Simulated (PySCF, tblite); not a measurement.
# C6H8BFO2: geometry, infrared bands and NMR shifts

What infrared bands and NMR shifts should C6H8BFO2 (`CC#CB1OC[C@@H](CF)O1`) show?

Programs: tblite 0.8.0 and PySCF 2.14.0, with density-fitted response routines of our own. Each step states its level of theory. These are calculated values for one molecule in the gas phase, unless marked as measured. Atoms count from 0, in the outputs and in this text.

## Step 1: The starting structure

18 atoms, charge 0, multiplicity 1; geometry from: force field or distance geometry start.

Bonds of the start (Å): C0–C1 1.48, C1–C2 1.21, C2–B3 1.56, B3–O4 1.47, O4–C5 1.41, C5–C6 1.50, C6–C7 1.51, C7–F8 1.38, C6–O9 1.42, O9–B3 1.50, C0–H10 1.13, C0–H11 1.11, C0–H12 1.08, C5–H13 1.08, C5–H14 1.14, C6–H15 1.11, C7–H16 1.11, C7–H17 1.10.

## Step 2: Optimising the geometry with GFN2-xTB

The job: settings as JSON, then the geometry in Å.

```
{"job": {"kind": "relax", "xc": "GFN2-xTB", "basis": "xTB"}, "charge": 0, "multiplicity": 1}
C      3.830500     0.161600     0.357600
C      2.489200    -0.379200     0.062400
C      1.391700    -0.825400    -0.171200
B     -0.034500    -1.347400    -0.509500
O     -0.860900    -0.632200    -1.498100
C     -1.026500     0.535200    -0.721200
C     -1.456600    -0.067600     0.582700
C     -2.963600     0.006200     0.608500
F     -3.307200     1.337200     0.511600
O     -1.039400    -1.421200     0.598600
H      3.837200     1.281000     0.216800
H      4.033000    -0.050800     1.426400
H      4.533900    -0.271600    -0.340800
H     -1.705300     1.259100    -1.156500
H      0.012600     0.953500    -0.535900
H     -1.024800     0.427700     1.478100
H     -3.368400    -0.551500    -0.267900
H     -3.349500    -0.408100     1.552400
```

On the command line:

```sh
OMP_NUM_THREADS=1 python probes_run.py task.json out
```

One launch serves the whole session: the jobs run in the order shown.

What it wrote:

```text
step      E/eV     max force
  0    -842.35969    2.915
  1    -842.67172    2.728
  2    -842.78426    4.748
  3    -842.99302    1.129
  4    -843.07109    0.943
  5    -843.15057    1.009
  6    -843.21234    0.813
  7    -843.34858    0.969
  8    -843.51433    0.887
  9    -843.59396    0.917
 10    -843.65038    0.971
 11    -843.71487    0.858
 12    -843.78705    0.870
 13    -843.85109    0.721
 14    -843.90298    0.501
 15    -843.95183    0.622
 16    -843.99501    0.658
 17    -844.03229    0.680
 18    -844.06476    0.564
 19    -844.09091    0.416
 20    -844.12245    0.480
 21    -844.14192    0.284
 22    -844.15418    0.343
 23    -844.16774    0.378
 24    -844.18081    0.401
 25    -844.19481    0.317
 26    -844.20753    0.333
 27    -844.21989    0.267
 28    -844.23412    0.391
 29    -844.25265    0.431
 30    -844.27498    0.610
 31    -844.30326    0.503
 32    -844.33985    0.453
 33    -844.38049    0.652
 34    -844.42478    0.684
 35    -844.47583    0.458
 36    -844.52147    0.526
 37    -844.56203    0.522
 38    -844.59317    0.905
 39    -844.63862    0.527
 40    -844.68323    1.281
 41    -844.71594    2.104
 42    -844.76922    0.552
 43    -844.80668    0.422
 44    -844.81906    0.719
 45    -844.84886    0.469
 46    -844.86251    0.497
 47    -844.87982    0.506
 48    -844.88667    0.247
 49    -844.89399    0.268
 50    -844.90057    0.211
 51    -844.90735    0.279
 52    -844.91390    0.237
 53    -844.91910    0.185
 54    -844.92476    0.232
 55    -844.93020    0.228
 56    -844.93594    0.241
 57    -844.94019    0.217
 58    -844.94390    0.185
 59    -844.94714    0.147
 60    -844.95051    0.159
 61    -844.95363    0.183
 62    -844.95706    0.173
 63    -844.96052    0.149
 64    -844.96383    0.115
 65    -844.96687    0.117
 66    -844.96945    0.132
 67    -844.97102    0.104
 68    -844.97207    0.118
 69    -844.97313    0.134
 70    -844.97469    0.168
 71    -844.97626    0.156
 72    -844.97750    0.101
 73    -844.97821    0.078
 74    -844.97883    0.078
 75    -844.97972    0.116
 76    -844.98078    0.109
 77    -844.98158    0.056
 78    -844.98213    0.126
 79    -844.98264    0.072
 80    -844.98351    0.086
 81    -844.98461    0.081
 82    -844.98573    0.107
 83    -844.98707    0.127
 84    -844.98892    0.150
 85    -844.99122    0.205
 86    -844.99364    0.211
 87    -844.99542    0.125
 88    -844.99692    0.092
 89    -844.99800    0.084
 90    -844.99921    0.100
 91    -844.99983    0.088
 92    -845.00048    0.070
 93    -845.00096    0.048
 94    -845.00143    0.048
 95    -845.00183    0.047
 96    -845.00215    0.040
 97    -845.00238    0.030
 98    -845.00253    0.023
 99    -845.00271    0.022
100    -845.00285    0.023
101    -845.00294    0.020
102    -845.00301    0.016
103    -845.00306    0.017
104    -845.00310    0.014
105    -845.00314    0.011
106    -845.00316    0.013
107    -845.00318    0.012
108    -845.00321    0.012
109    -845.00324    0.014
110    -845.00328    0.013
111    -845.00332    0.014
112    -845.00337    0.017
113    -845.00342    0.018
114    -845.00347    0.020
115    -845.00351    0.018
116    -845.00355    0.014
117    -845.00360    0.016
118    -845.00365    0.015
119    -845.00369    0.015
120    -845.00371    0.013
121    -845.00372    0.012
122    -845.00374    0.012
123    -845.00377    0.015
124    -845.00380    0.014
125    -845.00382    0.008
```

Step by step: (not every step is listed)

| step | energy from step 0 (eV) | largest force (eV/Å) |
| --- | --- | --- |
| 0 | 0.0000 | 2.9152 |
| 1 | -0.3120 | 2.7280 |
| 2 | -0.4246 | 4.7484 |
| 3 | -0.6333 | 1.1290 |
| 4 | -0.7114 | 0.9427 |
| 5 | -0.7909 | 1.0094 |
| 6 | -0.8527 | 0.8128 |
| 7 | -0.9889 | 0.9687 |
| 8 | -1.1546 | 0.8873 |
| 19 | -1.7312 | 0.4164 |
| 30 | -1.9153 | 0.6103 |
| 41 | -2.3563 | 2.1037 |
| 52 | -2.5542 | 0.2373 |
| 63 | -2.6008 | 0.1486 |
| 74 | -2.6191 | 0.0784 |
| 85 | -2.6315 | 0.2049 |
| 96 | -2.6425 | 0.0403 |
| 107 | -2.6435 | 0.0122 |
| 118 | -2.6440 | 0.0150 |
| 120 | -2.6440 | 0.0132 |
| 121 | -2.6440 | 0.0122 |
| 122 | -2.6440 | 0.0120 |
| 123 | -2.6441 | 0.0151 |
| 124 | -2.6441 | 0.0140 |
| 125 | -2.6441 | 0.0083 |

Close pairs (by a distance rule), those that changed most:

| bond | before (Å) | after (Å) | change (Å) |
| --- | --- | --- | --- |
| B3–O9 | 1.498 | 1.376 | -0.122 |
| B3–O4 | 1.474 | 1.366 | -0.108 |
| C5–C6 | 1.500 | 1.551 | +0.051 |
| C2–B3 | 1.556 | 1.512 | -0.044 |
| C5–H14 | 1.135 | 1.094 | -0.041 |
| C0–H10 | 1.128 | 1.090 | -0.039 |
| C0–C1 | 1.476 | 1.443 | -0.033 |
| C6–C7 | 1.509 | 1.530 | +0.021 |

The final coordinates are the input of the step that follows.

## Step 3: Vibrational analysis with GFN2-xTB

The job: settings as JSON, then the geometry in Å.

```
{"job": {"kind": "ir", "xc": "GFN2-xTB", "basis": "xTB"}, "charge": 0, "multiplicity": 1}
C      4.293610    -0.756801     0.314525
C      2.903069    -0.389835     0.192029
C      1.742753    -0.081939     0.090703
B      0.285166     0.301721    -0.029035
O     -0.292642     0.791274    -1.165395
C     -1.652448     1.053904    -0.910595
C     -1.883183     0.592002     0.551766
C     -2.842473    -0.595845     0.649738
F     -4.103375    -0.210806     0.272057
O     -0.612893     0.193362     1.008050
H      4.921926     0.117158     0.145794
H      4.490291    -1.149495     1.311417
H      4.542841    -1.518043    -0.424016
H     -2.270555     0.493578    -1.619511
H     -1.841559     2.123814    -1.040215
H     -2.254875     1.406653     1.185921
H     -2.530796    -1.405137    -0.018926
H     -2.903616    -0.959246     1.679760
```

What it wrote:

```text
mode    cm-1     km/mol
  1     -22.1      0.05
  2      44.8      0.23
  3      60.6      0.75
  4      92.2      7.98
  5     105.1      4.96
  6     192.3      2.96
  7     256.1      6.28
  8     276.1      0.66
  9     334.3      1.65
 10     355.2      0.51
 11     405.3      0.47
 12     432.9      3.37
 13     487.3      3.56
 14     563.0     85.73
 15     723.6      6.84
 16     797.4      8.79
 17     870.5      1.52
 18     917.1      1.15
 19    1006.2     15.22
 20    1012.4      8.58
 21    1018.5     49.69
 22    1043.8    125.11
 23    1051.0    102.59
 24    1066.9     14.26
 25    1094.5    225.62
 26    1107.0     22.21
 27    1123.4    171.47
 28    1167.4      3.24
 29    1197.2      6.54
 30    1241.6     20.60
 31    1280.7     44.26
 32    1294.1     13.04
 33    1326.4     54.90
 34    1332.9    219.56
 35    1382.1      1.68
 36    1443.5      1.94
 37    1445.3      8.43
 38    1446.1      7.36
 39    1476.2      1.79
 40    2347.3    250.07
 41    2905.4     21.69
 42    2928.0     31.88
 43    2948.5     24.84
 44    2951.5     47.65
 45    2964.5     22.04
 46    3008.3     15.50
 47    3009.7     16.88
 48    3015.0     20.24
```

The strongest bands and the atoms that carry them (share of the mass-weighted mode):

| cm⁻¹ | km/mol | atoms |
| --- | --- | --- |
| 563 | 85.7 | B3 69 %, O9 10 %, C2 10 % |
| 1044 | 125.1 | B3 24 %, O4 14 %, C5 14 %, C6 11 % |
| 1051 | 102.6 | C7 45 %, F8 32 % |
| 1094 | 225.6 | C6 31 %, O9 26 %, C5 11 % |
| 1123 | 171.5 | B3 28 %, O4 18 %, C6 15 %, C5 13 % |
| 1326 | 54.9 | H15 19 %, H16 19 %, B3 13 %, C7 11 % |
| 1333 | 219.6 | B3 43 % |
| 2347 | 250.1 | C1 52 %, C2 47 % |

## Step 4: NMR shieldings: PBE0/pcSseg-1

The job, as its differences from that of step 3:

```diff
@@ -1,2 +1,2 @@
-{"job": {"kind": "ir", "xc": "GFN2-xTB", "basis": "xTB"}, "charge": 0, "multiplicity": 1}
+{"job": {"kind": "nmr", "xc": "PBE0", "basis": "pcSseg-1"}, "charge": 0, "multiplicity": 1}
 C      4.293610    -0.756801     0.314525
```

With the program's defaults for keys left out, this is: GIAO PBE0/pcSseg-1 NMR shielding, non-relativistic, gas phase.

What it wrote:

```text
coarse grid: 15824 points
cycle   1  E = -507.7824861628  dE =  1.589e+00  |g| = 8.871e-01  |ddm| = 4.098e+00
cycle   2  E = -507.6431486359  dE =  1.393e-01  |g| = 1.263e+00  |ddm| = 1.474e+00
cycle   3  E = -507.9191802486  dE = -2.760e-01  |g| = 1.615e-01  |ddm| = 9.442e-01
cycle   4  E = -507.9234654836  dE = -4.285e-03  |g| = 9.554e-02  |ddm| = 1.806e-01
cycle   5  E = -507.9255640724  dE = -2.099e-03  |g| = 2.484e-02  |ddm| = 7.643e-02
cycle   6  E = -507.9257098160  dE = -1.457e-04  |g| = 4.413e-03  |ddm| = 2.086e-02
cycle   7  E = -507.9257129301  dE = -3.114e-06  |g| = 1.994e-03  |ddm| = 3.842e-03
final grid: 155456 points
cycle   8  E = -508.0133162483  dE = -4.374e-05  |g| = 1.335e-02  |ddm| = 3.597e-02
cycle   9  E = -508.0132798495  dE =  3.640e-05  |g| = 1.975e-02  |ddm| = 1.935e-02
cycle  10  E = -508.0133489683  dE = -6.912e-05  |g| = 1.591e-03  |ddm| = 1.181e-02
cycle  11  E = -508.0133494663  dE = -4.980e-07  |g| = 5.941e-04  |ddm| = 1.473e-03
cycle  12  E = -508.0133495360  dE = -6.977e-08  |g| = 2.268e-04  |ddm| = 5.146e-04
cycle  13  E = -508.0133495476  dE = -1.162e-08  |g| = 6.856e-05  |ddm| = 1.893e-04
cycle  14  E = -508.0133495486  dE = -9.344e-10  |g| = 1.990e-05  |ddm| = 6.091e-05
converged SCF energy = -508.0133495486

GIAO shielding tensors (ppm)
atom      isotropic    diamagn.    paramagn.     s11        s22        s33       span
  0 C      181.297     252.537     -71.240    172.700    173.555    197.636     24.936
  1 C       77.660     277.158    -199.498    -19.149     -8.754    260.882    280.031
  2 C      105.408     257.906    -152.499     21.090     22.603    272.530    251.440
  3 B       77.808     200.895    -123.088     70.358     81.059     82.006     11.648
  4 O      202.564     395.172    -192.608     55.561    259.816    292.315    236.754
  5 C      112.554     246.243    -133.689     81.085    102.516    154.060     72.975
  6 C      108.999     246.092    -137.093     76.622     95.917    154.458     77.835
  7 C       97.868     246.678    -148.810     69.157     79.255    145.191     76.035
  8 F      432.608     467.019     -34.411    401.513    428.523    467.788     66.276
  9 O      194.262     397.605    -203.343     67.507    246.551    268.726    201.219
 10 H       29.641      26.969       2.672     24.665     27.880     36.377     11.712
 11 H       29.649      28.251       1.399     24.497     28.061     36.391     11.894
 12 H       29.655      28.263       1.392     24.677     27.931     36.357     11.680
 13 H       27.279      29.431      -2.151     23.028     26.982     31.828      8.799
 14 H       27.065      28.989      -1.924     22.934     26.199     32.061      9.127
 15 H       26.962      29.517      -2.555     24.240     25.579     31.066      6.826
 16 H       27.424      30.210      -2.785     23.764     28.308     30.200      6.436
 17 H       26.750      28.724      -1.974     22.733     28.107     29.410      6.676
```

It took 29 s on 1 thread of Arm Neoverse V2, shared host; peak memory 0.99 GiB.

The references, computed at this level on geometries of the same kind, shield at (ppm): 1H TMS 31.72, 13C TMS 186.9, 19F CFCl3 170.9, 17O H2O 336.1, 11B BF3·OEt2 100.1. Their shielding less the atom's gives the shift. The references are single molecules in the gas phase, so shifts against H2O, NH3, PH3, H3PO4 or CFCl3 are not on the usual liquid scales and can be off by tens of ppm. Atoms listed in one row are averaged.

```csv
atoms,environment,σ (ppm),δ (ppm),δ scaled to CDCl3
C1,alkyne carbon,77.7,109.3,104.7
C7,sp3 CH2 bonded to F,97.9,89.1,85.0
C2,alkyne carbon,105.4,81.5,77.6
C6,sp3 CH bonded to O,109.0,77.9,74.1
C5,sp3 CH2 bonded to O,112.6,74.4,70.7
C0,propargylic methyl carbon,181.3,5.6,3.6
H17,hydrogen on an sp3 CH2 bonded to F,26.75,4.97,4.79
H15,hydrogen on an sp3 CH bonded to O,26.96,4.76,4.59
H14,hydrogen on an sp3 CH2 bonded to O,27.06,4.65,4.49
H13,hydrogen on an sp3 CH2 bonded to O,27.28,4.44,4.29
H16,hydrogen on an sp3 CH2 bonded to F,27.42,4.29,4.15
"H10, H11, H12",hydrogen on a propargylic methyl carbon,29.65,2.07,2.06
B3,"boron bonded to C, 2 O, in a 5-membered ring",77.8,22.3,–
O9,"oxygen bonded to C, B, in a 5-membered ring",194.3,141.8,–
O4,"oxygen bonded to C, B, in a 5-membered ring",202.6,133.5,–
F8,fluorine on an sp3 carbon,432.6,-261.7,–
```

The scaled column applies a straight-line fit of computed shieldings to shifts measured in CDCl3, and one for carbons that bear F (root-mean-square error 0.16 ppm for H, 1.9 ppm for C).

Charges from the same density, by scheme (e):

| atoms | Mulliken | IAO | Hirshfeld | ESP fit |
| --- | --- | --- | --- | --- |
| C0 | -0.16 | -0.44 | -0.09 | -0.61 |
| C1 | -0.22 | 0.02 | -0.01 | 0.51 |
| C2 | -0.19 | -0.20 | -0.15 | -0.94 |
| B3 | 0.55 | 0.46 | 0.24 | 1.15 |
| O4 | -0.48 | -0.40 | -0.18 | -0.50 |
| C5 | 0.10 | -0.08 | 0.01 | -0.09 |
| C6 | -0.08 | 0.06 | 0.04 | 0.15 |
| C7 | 0.21 | 0.04 | 0.02 | -0.04 |
| F8 | -0.34 | -0.33 | -0.12 | -0.23 |
| O9 | -0.48 | -0.41 | -0.18 | -0.55 |

Mayer bond orders: C0–C1 1.18, C1–C2 2.59, C2–B3 1.02, B3–O4 1.19, O4–C5 0.88, C5–C6 1.01, C6–C7 1.01, C7–F8 0.89, C6–O9 0.87, O9–B3 1.16.

Ring of atoms B3, O4, C5, C6, O9: NICS(0) -5.7, NICS(1) -2.4, NICS(1)zz -4.0 ppm (means of both faces).

## Step 5: Outcome

```
                                                              quantity                                   value
                             strongest single infrared mode (GFN2-xTB)                   2347 cm⁻¹, 250 km/mol
                                          zero-point energy (GFN2-xTB)                           83.7 kcal/mol
                                13C shifts against TMS (PBE0/pcSseg-1)  109.3, 89.1, 81.5, 77.9, 74.4, 5.6 ppm
1H shifts against TMS (PBE0/pcSseg-1, means over atoms taken as alike)  4.97, 4.76, 4.65, 4.44, 4.29, 2.07 ppm
                           11B shifts against BF3·OEt2 (PBE0/pcSseg-1)                                22.3 ppm
                                17O shifts against H2O (PBE0/pcSseg-1)                        141.8, 133.5 ppm
                              19F shifts against CFCl3 (PBE0/pcSseg-1)                              -261.7 ppm
```

**Reading.** The optimisation took 125 steps and gained 2.644 eV; among the close pairs (by a distance rule), B3–O9 changed most, from 1.498 to 1.376 Å. The lowest mode is imaginary (22i cm⁻¹), so the xTB geometry is not a minimum. The strongest single mode, at 2347 cm⁻¹, moves mainly C1 and C2. GFN2-xTB is a fitted tight-binding method: band positions and strengths are rough. Its intensities can rank the bands wrongly. At PBE0/pcSseg-1: Shielding is most anisotropic at C1 (span 280 ppm, paramagnetic term -199 ppm).
